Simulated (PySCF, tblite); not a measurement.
# C₈H₄F₃N: changes of charge, part 2 of 4

tblite 0.8.0 and PySCF 2.14.0. Atoms count from 0. The steps go on from the part before.

## (8) Harmonic vibrations with GFN2-xTB

The job: settings as JSON, then the geometry in Å.

```
{"job": {"kind": "ir", "xc": "GFN2-xTB", "basis": "xTB"}, "charge": -1, "multiplicity": 2}
N      3.338817    -1.959219    -1.297080
C      2.477860    -1.286844    -0.880012
C      1.473797    -0.486535    -0.388226
C      1.758553     0.822885     0.160686
C      0.752241     1.608012     0.637025
C     -0.585487     1.191166     0.617769
C     -0.871187    -0.096844     0.082746
C     -2.285901    -0.524972     0.025999
F     -2.474732    -1.851395    -0.151904
F     -3.000757     0.056136    -0.989281
F     -3.004593    -0.217931     1.138323
C      0.120269    -0.906486    -0.406323
H      2.787747     1.157614     0.177494
H      0.982910     2.586553     1.045464
H     -1.380587     1.813607     0.995307
H     -0.118290    -1.881081    -0.812889
```

What it wrote:

```text
mode    cm-1     km/mol
  1      14.7      0.92
  2     107.0      3.38
  3     108.7      5.85
  4     125.7      4.66
  5     194.3      1.07
  6     271.3      1.02
  7     314.9      9.15
  8     334.7      0.16
  9     356.3      0.09
 10     401.7      8.77
 11     430.7      4.08
 12     448.2     20.45
 13     504.0     11.66
 14     532.7      0.96
 15     553.1      6.81
 16     596.6      3.48
 17     601.4     29.78
 18     618.0     12.61
 19     683.9      2.25
 20     741.1      9.23
 21     832.4    138.20
 22     837.4     18.49
 23     887.8      1.85
 24     923.5    336.48
 25     952.8     28.97
 26    1002.7    378.60
 27    1047.2    109.50
 28    1076.0     61.58
 29    1127.0     85.03
 30    1196.4    160.09
 31    1210.1     27.54
 32    1270.3     60.66
 33    1306.5     42.70
 34    1362.6     20.94
 35    1416.8     16.80
 36    1496.9    100.12
 37    1612.1     12.15
 38    2250.9    975.93
 39    3006.6    109.69
 40    3045.2    156.79
 41    3051.6     32.14
 42    3087.6     78.37
ZPE 250.854  H(298)-E 281.343  G(298)-E 153.547 kJ/mol  S 428.63 J/(mol K)
```

The strongest bands and the atoms that carry them (share of the mass-weighted mode):

```csv
cm⁻¹,km/mol,atoms
832,138.2,"C11 18 %, H15 11 %, C6 11 %, F9 11 %"
924,336.5,"C7 66 %, F9 10 %"
1003,378.6,"C7 69 %, F8 10 %"
1047,109.5,"C7 26 %, C5 17 %, H13 11 %"
1196,160.1,"H13 30 %, C7 21 %, H12 10 %"
2251,975.9,"C1 63 %, N0 34 %"
3007,109.7,H13 87 %
3045,156.8,H12 82 %
```

## (9) Optimising the geometry at PBE0-D3(BJ)/ma-def2-SVP

This step treats C₈H₄F₃N− (doublet), labelled `[N-]=[C]c1cccc(C(F)(F)F)c1` (the label fixes atoms and charge, not where charge and spin sit).

Settings changed since step 8:

```diff
@@ -1,2 +1,2 @@
-{"job": {"kind": "ir", "xc": "GFN2-xTB", "basis": "xTB"}, "charge": -1, "multiplicity": 2}
+{"job": {"xc": "PBE0", "basis": "ma-def2-SVP", "d3": "d3bj", "grid": 1, "kind": "geom"}, "charge": -1, "multiplicity": 2}
 N      3.338817    -1.959219    -1.297080
```

What it wrote:

```text
step   0  E = -660.40445545  max force = 0.014628
step   1  E = -660.40687522  max force = 0.005859
step   2  E = -660.40684035  max force = 0.003321
step   3  E = -660.40695645  max force = 0.002722
step   4  E = -660.40702290  max force = 0.001989
step   5  E = -660.40704700  max force = 0.001253
step   6  E = -660.40706811  max force = 0.000560
step   7  E = -660.40706856  max force = 0.000460
step   8  E = -660.40707169  max force = 0.000638
step   9  E = -660.40707622  max force = 0.000410
optimisation converged
```

Run time: 9.8 min. Hardware: 1 thread of Arm Neoverse V1, shared host; peak memory 1.4 GiB.

Relaxation path:

| step | energy from step 0 (eV) | largest force component (eV/Å) |
| --- | --- | --- |
| 0 | 0.0000 | 0.7522 |
| 1 | -0.0658 | 0.3013 |
| 2 | -0.0649 | 0.1708 |
| 3 | -0.0681 | 0.1400 |
| 4 | -0.0699 | 0.1023 |
| 5 | -0.0705 | 0.0644 |
| 6 | -0.0711 | 0.0288 |
| 7 | -0.0711 | 0.0237 |
| 8 | -0.0712 | 0.0328 |
| 9 | -0.0713 | 0.0211 |

Distances of close pairs at the start and the end, largest changes first:

```csv
bond,before (Å),after (Å),change (Å)
C1–C2,1.375,1.402,+0.027
C3–C4,1.362,1.382,+0.019
C5–C6,1.424,1.439,+0.016
C5–H14,1.078,1.091,+0.013
C4–H13,1.085,1.096,+0.010
C3–H12,1.082,1.092,+0.010
C7–F9,1.371,1.361,-0.010
C11–H15,1.083,1.092,+0.009
```

The final coordinates are the input of the step that follows.

```
                         at the end point                value
rotational constants (GHz, main isotopes)  1.757, 0.580, 0.472
                                     ⟨S²⟩                0.766
```

## (10) Single point (C₈H₄F₃N): wB97X-D3(BJ)/ma-def2-SVP

Geometry: PBE0-D3(BJ)/ma-def2-SVP, that of another charge or spin state.

The job: settings as JSON, then the geometry in Å.

```
{"job": {"kind": "sp", "xc": "wB97X", "basis": "ma-def2-SVP", "d3": "d3bj", "grid": 2}, "charge": 0, "multiplicity": 1}
N      3.382530    -1.918932    -1.343242
C      2.513884    -1.244236    -0.926245
C      1.485250    -0.432492    -0.427094
C      1.737816     0.910826     0.069114
C      0.693292     1.675609     0.552101
C     -0.632639     1.207707     0.588392
C     -0.880835    -0.122755     0.098895
C     -2.268205    -0.637361     0.122266
F     -2.392432    -1.899964    -0.328136
F     -3.125676     0.108363    -0.627479
F     -2.818424    -0.630555     1.366109
C      0.144207    -0.905235    -0.388779
H      2.756903     1.302775     0.055255
H      0.907841     2.684549     0.921354
H     -1.445738     1.822706     0.975750
H     -0.072114    -1.910732    -0.755101
```

What it wrote:

```text
coarse grid: 15488 points
cycle   1  E = -660.9075552338  dE =  2.464e+00  |g| = 1.047e+00  |ddm| = 1.068e+01
cycle   2  E = -660.8517311979  dE =  5.582e-02  |g| = 1.277e+00  |ddm| = 4.560e+00
cycle   3  E = -661.1421939190  dE = -2.905e-01  |g| = 1.552e-01  |ddm| = 2.418e+00
cycle   4  E = -661.1460646866  dE = -3.871e-03  |g| = 8.747e-02  |ddm| = 3.784e-01
cycle   5  E = -661.1476477263  dE = -1.583e-03  |g| = 1.800e-02  |ddm| = 1.545e-01
cycle   6  E = -661.1477181275  dE = -7.040e-05  |g| = 3.522e-03  |ddm| = 4.565e-02
cycle   7  E = -661.1477218994  dE = -3.772e-06  |g| = 1.531e-03  |ddm| = 1.354e-02
final grid: 156960 points
cycle   8  E = -661.2326502190  dE = -2.889e-05  |g| = 4.775e-03  |ddm| = 1.355e-01
cycle   9  E = -661.2326514818  dE = -1.263e-06  |g| = 4.151e-03  |ddm| = 1.665e-02
cycle  10  E = -661.2326542109  dE = -2.729e-06  |g| = 4.143e-04  |ddm| = 6.597e-03
cycle  11  E = -661.2326542417  dE = -3.081e-08  |g| = 2.049e-04  |ddm| = 1.325e-03
cycle  12  E = -661.2326542504  dE = -8.638e-09  |g| = 1.123e-04  |ddm| = 6.590e-04
cycle  13  E = -661.2326542532  dE = -2.860e-09  |g| = 1.835e-05  |ddm| = 1.888e-04
converged SCF energy = -661.2326542532
```

It took 27 s on 1 thread of Arm Neoverse V1, shared host; peak memory 1.1 GiB.

## (11) Single point (C₈H₄F₃N− (doublet), [N-]=[C]c1cccc(C(F)(F)F)c1): wB97X-D3(BJ)/ma-def2-SVP

Geometry: PBE0-D3(BJ)/ma-def2-SVP.

Settings changed since step 10:

```diff
@@ -1,2 +1,2 @@
-{"job": {"kind": "sp", "xc": "wB97X", "basis": "ma-def2-SVP", "d3": "d3bj", "grid": 2}, "charge": 0, "multiplicity": 1}
+{"job": {"kind": "sp", "xc": "wB97X", "basis": "ma-def2-SVP", "d3": "d3bj", "grid": 2}, "charge": -1, "multiplicity": 2}
 N      3.382530    -1.918932    -1.343242
```

What it wrote:

```text
final grid: 156960 points
cycle   1  E = -661.2539605601  dE = -1.593e-02  |g| = 1.494e-01  |ddm| = 1.153e+00
cycle   2  E = -661.2547411323  dE = -7.806e-04  |g| = 1.562e-01  |ddm| = 7.651e-01
cycle   3  E = -661.2660105266  dE = -1.127e-02  |g| = 3.384e-02  |ddm| = 3.042e-01
cycle   4  E = -661.2665690231  dE = -5.585e-04  |g| = 8.510e-03  |ddm| = 5.799e-02
cycle   5  E = -661.2667193369  dE = -1.503e-04  |g| = 4.990e-03  |ddm| = 5.088e-02
cycle   6  E = -661.2667891633  dE = -6.983e-05  |g| = 2.254e-03  |ddm| = 3.974e-02
cycle   7  E = -661.2668010501  dE = -1.189e-05  |g| = 1.366e-03  |ddm| = 1.127e-02
cycle   8  E = -661.2668065011  dE = -5.451e-06  |g| = 5.934e-04  |ddm| = 8.154e-03
cycle   9  E = -661.2668082749  dE = -1.774e-06  |g| = 3.222e-04  |ddm| = 4.463e-03
cycle  10  E = -661.2668088322  dE = -5.573e-07  |g| = 2.221e-04  |ddm| = 2.552e-03
cycle  11  E = -661.2668090879  dE = -2.557e-07  |g| = 1.151e-04  |ddm| = 2.072e-03
cycle  12  E = -661.2668091757  dE = -8.774e-08  |g| = 8.432e-05  |ddm| = 1.103e-03
cycle  13  E = -661.2668092287  dE = -5.301e-08  |g| = 6.850e-05  |ddm| = 8.671e-04
cycle  14  E = -661.2668092657  dE = -3.706e-08  |g| = 5.119e-05  |ddm| = 8.096e-04
cycle  15  E = -661.2668092907  dE = -2.491e-08  |g| = 3.405e-05  |ddm| = 8.115e-04
cycle  16  E = -661.2668093006  dE = -9.937e-09  |g| = 1.872e-05  |ddm| = 5.685e-04
converged SCF energy = -661.2668093006
```

Run time: 80 s. Hardware: 1 thread of Arm Neoverse V1, shared host; peak memory 1.4 GiB.

## (12) Single point (C8H4F3N): wB97X-D3(BJ)/ma-def2-SVP in dichloromethane

Geometry: PBE0-D3(BJ)/ma-def2-SVP.

The job: settings as JSON, then the geometry in Å.

```
{"job": {"kind": "sp", "xc": "wB97X", "basis": "ma-def2-SVP", "d3": "d3bj", "grid": 2, "solvent": "dichloromethane"}, "charge": 0, "multiplicity": 1}
N      3.341997    -1.973502    -1.293643
C      2.494959    -1.296382    -0.884878
C      1.449368    -0.458049    -0.377317
C      1.756617     0.804108     0.149557
C      0.737658     1.612304     0.644076
C     -0.582705     1.171700     0.616678
C     -0.885520    -0.087294     0.091564
C     -2.325629    -0.526560     0.024521
F     -2.442518    -1.844682    -0.150120
F     -2.963489     0.066895    -0.994662
F     -2.989876    -0.205003     1.140599
C      0.121699    -0.906467    -0.407097
H      2.794462     1.141438     0.169243
H      0.975492     2.594492     1.057038
H     -1.382599     1.803784     1.007840
H     -0.114060    -1.890004    -0.815478
```

What it wrote:

```text
final grid: 156960 points
cycle   1  E = -661.2508654359  dE = -9.956e-04  |g| = 4.534e-02  |ddm| = 7.809e-01
cycle   2  E = -661.2506602678  dE =  2.052e-04  |g| = 5.675e-02  |ddm| = 2.196e-01
cycle   3  E = -661.2513459443  dE = -6.857e-04  |g| = 5.576e-03  |ddm| = 6.420e-02
cycle   4  E = -661.2513609349  dE = -1.499e-05  |g| = 2.765e-03  |ddm| = 4.209e-02
cycle   5  E = -661.2513638453  dE = -2.910e-06  |g| = 4.959e-04  |ddm| = 1.295e-02
cycle   6  E = -661.2513640878  dE = -2.426e-07  |g| = 2.669e-04  |ddm| = 2.792e-03
cycle   7  E = -661.2513641402  dE = -5.233e-08  |g| = 1.160e-04  |ddm| = 1.546e-03
cycle   8  E = -661.2513641498  dE = -9.662e-09  |g| = 3.153e-05  |ddm| = 5.316e-04
converged SCF energy = -661.2513641498
```

Run time: 28 s. Hardware: 1 thread of Arm Neoverse V1, shared host; peak memory 1.4 GiB.

## (13) Single point (C₈H₄F₃N− (doublet), [N-]=[C]c1cccc(C(F)(F)F)c1): wB97X-D3(BJ)/ma-def2-SVP in dichloromethane

Geometry: PBE0-D3(BJ)/ma-def2-SVP.

The job: settings as JSON, then the geometry in Å.

```
{"job": {"kind": "sp", "xc": "wB97X", "basis": "ma-def2-SVP", "d3": "d3bj", "grid": 2, "solvent": "dichloromethane"}, "charge": -1, "multiplicity": 2}
N      3.382530    -1.918932    -1.343242
C      2.513884    -1.244236    -0.926245
C      1.485250    -0.432492    -0.427094
C      1.737816     0.910826     0.069114
C      0.693292     1.675609     0.552101
C     -0.632639     1.207707     0.588392
C     -0.880835    -0.122755     0.098895
C     -2.268205    -0.637361     0.122266
F     -2.392432    -1.899964    -0.328136
F     -3.125676     0.108363    -0.627479
F     -2.818424    -0.630555     1.366109
C      0.144207    -0.905235    -0.388779
H      2.756903     1.302775     0.055255
H      0.907841     2.684549     0.921354
H     -1.445738     1.822706     0.975750
H     -0.072114    -1.910732    -0.755101
```

What it wrote:

```text
final grid: 156960 points
cycle   1  E = -661.3332676861  dE = -1.161e-03  |g| = 2.053e-02  |ddm| = 6.269e-01
cycle   2  E = -661.3333727723  dE = -1.051e-04  |g| = 2.075e-02  |ddm| = 1.846e-01
cycle   3  E = -661.3335702592  dE = -1.975e-04  |g| = 4.955e-03  |ddm| = 3.735e-02
cycle   4  E = -661.3336043626  dE = -3.410e-05  |g| = 2.439e-03  |ddm| = 3.311e-02
cycle   5  E = -661.3336241379  dE = -1.978e-05  |g| = 1.313e-03  |ddm| = 2.400e-02
cycle   6  E = -661.3336327536  dE = -8.616e-06  |g| = 8.879e-04  |ddm| = 1.001e-02
cycle   7  E = -661.3336392674  dE = -6.514e-06  |g| = 5.159e-04  |ddm| = 1.225e-02
cycle   8  E = -661.3336410872  dE = -1.820e-06  |g| = 3.732e-04  |ddm| = 4.787e-03
cycle   9  E = -661.3336425257  dE = -1.439e-06  |g| = 2.082e-04  |ddm| = 6.078e-03
cycle  10  E = -661.3336429981  dE = -4.724e-07  |g| = 1.239e-04  |ddm| = 3.372e-03
cycle  11  E = -661.3336431295  dE = -1.314e-07  |g| = 9.032e-05  |ddm| = 1.626e-03
cycle  12  E = -661.3336431956  dE = -6.612e-08  |g| = 5.234e-05  |ddm| = 1.276e-03
cycle  13  E = -661.3336432171  dE = -2.151e-08  |g| = 3.220e-05  |ddm| = 7.362e-04
cycle  14  E = -661.3336432233  dE = -6.188e-09  |g| = 1.958e-05  |ddm| = 4.389e-04
converged SCF energy = -661.3336432233
```

It took 67 s on 1 thread of Arm Neoverse V1, shared host; peak memory 1.4 GiB.

## (14) Changes of charge: wB97X-D3(BJ)/ma-def2-SVP

This step combines the energies above: geometries from PBE0-D3(BJ)/ma-def2-SVP, zero-point and thermal terms from GFN2-xTB.

The job: settings as JSON, then the geometry in Å.

```
{"job": {"kind": "rx", "dirs": [-1], "geom": {"xc": "PBE0", "basis": "ma-def2-SVP", "d3": "d3bj", "grid": 1}, "level": {"xc": "wB97X", "basis": "ma-def2-SVP", "d3": "d3bj", "solvents": ["dichloromethane"]}}, "charge": 0, "multiplicity": 1}
N      3.341997    -1.973502    -1.293643
C      2.494959    -1.296382    -0.884878
C      1.449368    -0.458049    -0.377317
C      1.756617     0.804108     0.149557
C      0.737658     1.612304     0.644076
C     -0.582705     1.171700     0.616678
C     -0.885520    -0.087294     0.091564
C     -2.325629    -0.526560     0.024521
F     -2.442518    -1.844682    -0.150120
F     -2.963489     0.066895    -0.994662
F     -2.989876    -0.205003     1.140599
C      0.121699    -0.906467    -0.407097
H      2.794462     1.141438     0.169243
H      0.975492     2.594492     1.057038
H     -1.382599     1.803784     1.007840
H     -0.114060    -1.890004    -0.815478
```

Output (the driver's rows laid out field by field):

```text
ionisation and electron attachment, wB97X-D3(BJ)/ma-def2-SVP // PBE0-D3(BJ)/ma-def2-SVP

row 1
  change                  reduction
  charge                  -1
  multiplicity            2
  vertical_ev             0.4659
  vertical_s2             0.771
  formula                 C8H4F3N
  smiles                  [N-]=[C]c1cccc(C(F)(F)F)c1
  kept                    yes
  pieces                  1
  point_group             C1
  adiabatic_electronic_ev 0.7061
  adiabatic_ev            0.8132
  free_energy_ev          0.833
  s2                      0.776
  bonds_moved             2 3 1.402 1.454; 5 6 1.397 1.439; 1 2 1.433 1.402; 6 7 1.507 1.48
  spin_on                 5 C 0.428; 3 C 0.267; 2 C 0.229; 0 N 0.18
  charge_moved            0 N -0.189; 5 C -0.179; 2 C -0.142; 3 C -0.112
  vertical_back_ev        0.9294
  relaxation_parent_ev    0.2234
  relaxation_ion_ev       0.2402
  reorganisation_ev       0.4636
  solution                solvent dichloromethane, absolute_potential_v 2.3659, solvation_parent_kj -27.57, solvation_ion_kj -175.47
```

Wall time 19 min (1 thread of Arm Neoverse V1, shared host); peak memory 1.4 GiB.

Energy taken up on oxidation, or given off on reduction (eV; adiabatic with zero-point energy):

```
                    change                     product  vertical  adiabatic  free energy  reorganisation  ⟨S²⟩
reduction (multiplicity 2)  [N-]=[C]c1cccc(C(F)(F)F)c1      0.47       0.81         0.83            0.46  0.78
```

On reduction to multiplicity 2 charge changes most on N0 (-0.19 e), C5 (-0.18 e), C2 (-0.14 e); the spin sits on C5 (0.43), C3 (0.27), C2 (0.23); the bond C2–C3 goes from 1.402 to 1.454 Å; the absolute potential is 2.37 V in dichloromethane.

## (15) Single point (C8H4F3N): B3LYP-D3(BJ)/ma-def2-SVP

Geometry: PBE0-D3(BJ)/ma-def2-SVP.

Settings changed since step 14:

```diff
@@ -1,2 +1,2 @@
-{"job": {"kind": "rx", "dirs": [-1], "geom": {"xc": "PBE0", "basis": "ma-def2-SVP", "d3": "d3bj", "grid": 1}, "level": {"xc": "wB97X", "basis": "ma-def2-SVP", "d3": "d3bj", "solvents": ["dichloromethane"]}}, "charge": 0, "multiplicity": 1}
+{"job": {"kind": "sp", "xc": "B3LYP", "basis": "ma-def2-SVP", "d3": "d3bj", "grid": 2}, "charge": 0, "multiplicity": 1}
 N      3.341997    -1.973502    -1.293643
```

What it wrote:

```text
coarse grid: 15488 points
cycle   1  E = -660.8263793697  dE =  2.061e+00  |g| = 9.276e-01  |ddm| = 1.171e+01
cycle   2  E = -660.4872755534  dE =  3.391e-01  |g| = 1.637e+00  |ddm| = 4.910e+00
cycle   3  E = -660.9685793542  dE = -4.813e-01  |g| = 3.242e-01  |ddm| = 3.113e+00
cycle   4  E = -660.9905937924  dE = -2.201e-02  |g| = 9.091e-02  |ddm| = 5.196e-01
cycle   5  E = -660.9921396221  dE = -1.546e-03  |g| = 3.209e-02  |ddm| = 1.626e-01
cycle   6  E = -660.9923768573  dE = -2.372e-04  |g| = 8.481e-03  |ddm| = 7.730e-02
cycle   7  E = -660.9923957304  dE = -1.887e-05  |g| = 2.476e-03  |ddm| = 2.036e-02
cycle   8  E = -660.9923974037  dE = -1.673e-06  |g| = 4.898e-04  |ddm| = 6.745e-03
final grid: 156960 points
cycle   9  E = -661.0963167941  dE = -4.524e-05  |g| = 6.636e-03  |ddm| = 3.141e-01
cycle  10  E = -661.0963089066  dE =  7.888e-06  |g| = 9.386e-03  |ddm| = 3.558e-02
cycle  11  E = -661.0963255109  dE = -1.660e-05  |g| = 1.070e-03  |ddm| = 1.956e-02
cycle  12  E = -661.0963257160  dE = -2.051e-07  |g| = 5.024e-04  |ddm| = 1.782e-03
cycle  13  E = -661.0963257653  dE = -4.934e-08  |g| = 1.506e-04  |ddm| = 7.978e-04
cycle  14  E = -661.0963257704  dE = -5.027e-09  |g| = 5.407e-05  |ddm| = 3.754e-04
converged SCF energy = -661.0963257704
```

Run time: 23 s. Hardware: 1 thread of Arm Neoverse V1, shared host; peak memory 1 GiB.

[end of part 2 of 4]
